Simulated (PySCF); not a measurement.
**C8H8O (SMILES Oc1ccc(C=C)cc1): levels of theory compared**

Wanted: a comparison of 4 runs (B3LYP/def2-SVP, M06-L/def2-SVP, PBE0/def2-SVP, r2SCAN/def2-SVP) of C8H8O. The job is set up through a Python script.

Program for the calculation: PySCF 2.14.0.

### 1 The structure to begin with

C8H8O has 17 atoms, charge 0, and is taken as a singlet. SMILES: `Oc1ccc(C=C)cc1`. Geometry: relaxed at PBE0-D4/def2-TZVP. This is one conformer, not always the lowest.

Some bond lengths: O1–C2 1.355 Å, C2–C3 1.392 Å, C3–C4 1.381 Å, C4–C5 1.396 Å, C5–C6 1.461 Å, C6–C7 1.331 Å, C5–C8 1.396 Å, C2–C9 1.388 Å, C8–C9 1.382 Å, O1–H10 0.961 Å, C3–H11 1.086 Å, C4–H12 1.084 Å, C6–H13 1.088 Å, C7–H14 1.084 Å, C7–H15 1.083 Å, C8–H16 1.085 Å. Some angles: O1–C2–C3 122.5°, O1–C2–C9 117.9°, C3–C2–C9 119.6°, C2–C3–C4 120.2°, C3–C4–C5 121.3°, C4–C5–C6 123.3°, C4–C5–C8 117.4°, C6–C5–C8 119.3°, C5–C6–C7 127.6°, C5–C8–C9 122.0°.

### 2 The energy at B3LYP/def2-SVP (run 1)

input.py reads:

```python
from pyscf import gto, dft

system = gto.M(
    atom='''
O      5.300474    -1.499535     3.568748
C      3.185417    -0.902269     2.255766
C      3.119806    -0.854383    -0.374052
C      0.913324    -0.232663    -1.620270
C     -1.289020     0.358538    -0.295100
C     -3.666711     1.026575    -1.528070
C     -4.123874     1.179454    -3.996752
C     -1.174314     0.297462     2.339746
C      1.019205    -0.320894     3.615103
H      6.648926    -1.858205     2.405848
H      4.810921    -1.307974    -1.445905
H      0.911453    -0.208890    -3.668015
H     -5.210353     1.437647    -0.233570
H     -2.691745     0.799581    -5.412365
H     -5.978394     1.698051    -4.688089
H     -2.860100     0.749560     3.416511
H      1.084967    -0.362015     5.660448
''',
    basis='def2-svp',
    unit='bohr',
    charge=0,
    verbose=3,
    max_memory=1860,
    spin=0,
)

mf = dft.RKS(system)
mf.xc = 'b3lyp'
mf.conv_tol = 1e-10
mf.grids.level = 5
mf.kernel()
if not mf.converged:
    mf = mf.newton().run(mf.mo_coeff, mf.mo_occ)

e_tot = mf.e_tot
print('E(%s) = %.9f' % ('B3LYP', e_tot))
```

The run is started by

```bash
$ OMP_NUM_THREADS=1 python input.py
```

Standard output:

```text
converged SCF energy = -384.592525182824
E(B3LYP) = -384.592525183
```

Wall time 3.6 min (1 thread of Intel Xeon at 2.50GHz (Skylake/Cascade Lake), shared host); peak memory 1.3 GiB.

### 3 A single-point energy at M06-L/def2-SVP (run 2)

start.xyz reads:

```xyz
17
C8H8O
O      2.804890    -0.793520     1.888500
C      1.685650    -0.477460     1.193700
C      1.650930    -0.452120    -0.197940
C      0.483310    -0.123120    -0.857410
C     -0.682120     0.189730    -0.156160
C     -1.940340     0.543240    -0.808620
C     -2.182260     0.624140    -2.114990
C     -0.621420     0.157410     1.238140
C      0.539340    -0.169810     1.913030
H      3.518460    -0.983320     1.273120
H      2.545830    -0.692150    -0.765140
H      0.482320    -0.110540    -1.941030
H     -2.757200     0.760770    -0.123600
H     -1.424410     0.423120    -2.864100
H     -3.163630     0.898570    -2.480830
H     -1.513500     0.396650     1.807940
H      0.574140    -0.191570     2.995380
```

calc.py reads:

```python
# Oc1ccc(C=C)cc1
from pyscf import gto, dft

mol = gto.Mole()
mol.atom = 'start.xyz'
mol.basis = 'def2-svp'
mol.verbose = 3
mol.max_memory = 1860
mol.spin = 0
mol.build()

myscf = dft.RKS(mol, xc='m06-l')
myscf.conv_tol = 1e-10
myscf.grids.level = 5
myscf.kernel()
if not myscf.converged:
    myscf = myscf.newton().run(myscf.mo_coeff, myscf.mo_occ)

etot = myscf.e_tot
print('E(%s) = %.9f' % ('M06-L', etot))
```

The run is started by

```bash
$ OMP_NUM_THREADS=1 python calc.py
```

Standard output:

```text
converged SCF energy = -384.540733738721
E(M06-L) = -384.540733739
```

Run time: 6.8 min. Hardware: 1 thread of Intel Xeon at 2.50GHz (Skylake/Cascade Lake), shared host; peak memory 1.4 GiB.

Run 3 isn't shown in full; the table further down has it.

### 4 A single-point energy at r2SCAN/def2-SVP (run 4)

run.py reads:

```python
from pyscf import gto, dft

mol = gto.M(
    atom='''
O      5.300474    -1.499535     3.568748
C      3.185417    -0.902269     2.255766
C      3.119806    -0.854383    -0.374052
C      0.913324    -0.232663    -1.620270
C     -1.289020     0.358538    -0.295100
C     -3.666711     1.026575    -1.528070
C     -4.123874     1.179454    -3.996752
C     -1.174314     0.297462     2.339746
C      1.019205    -0.320894     3.615103
H      6.648926    -1.858205     2.405848
H      4.810921    -1.307974    -1.445905
H      0.911453    -0.208890    -3.668015
H     -5.210353     1.437647    -0.233570
H     -2.691745     0.799581    -5.412365
H     -5.978394     1.698051    -4.688089
H     -2.860100     0.749560     3.416511
H      1.084967    -0.362015     5.660448
''',
    verbose=3,
    basis='def2-svp',
    charge=0,
    max_memory=1860,
    unit='bohr',
)

mf = dft.RKS(mol, xc='r2scan')
mf.grids.level = 5
mf.conv_tol = 1e-10
mf.kernel()
if not mf.converged:
    mf = mf.newton().run(mf.mo_coeff, mf.mo_occ)

etot = mf.e_tot
print(f'total energy: {etot:.8f} hartree')
```

The run is started by

```bash
$ OMP_NUM_THREADS=1 python run.py
```

Standard output:

```text
converged SCF energy = -384.365457582548
total energy: -384.36545758 hartree
```

Run time: 7 min. Hardware: 1 thread of Intel Xeon at 2.50GHz (Skylake/Cascade Lake), shared host; peak memory 1.4 GiB.

### 5 The series

```tsv
run	level	energy (Eh)	dipole moment (D)	HOMO energy (eV)	LUMO energy (eV)	wall time
1	B3LYP/def2-SVP	-384.592525	1.42	-5.79	-0.82	3.6 min
2	M06-L/def2-SVP	-384.540734	1.47	-5.23	-1.40	6.8 min
3	PBE0/def2-SVP	-384.143395	1.42	-6.04	-0.70	3.8 min
4	r2SCAN/def2-SVP	-384.365458	1.49	-5.26	-1.44	7 min
```

### 6 What came out

| quantity | value |
| --- | --- |
| run 4: total energy | -384.36546 Eh |
| run 4: dipole moment | 1.49 D |
| run 4: HOMO energy | -5.26 eV |
| run 4: LUMO energy | -1.44 eV |
| run 4: HOMO–LUMO gap | 3.82 eV |

In words: The dipole moment (its size) runs from 1.42 D (B3LYP/def2-SVP) to 1.49 D (r2SCAN/def2-SVP). The HOMO–LUMO gap runs from 3.82 eV (r2SCAN/def2-SVP) to 5.35 eV (PBE0/def2-SVP). Totals of different functionals can't be ranked against each other. All runs together took 21 min, the longest 7 min.
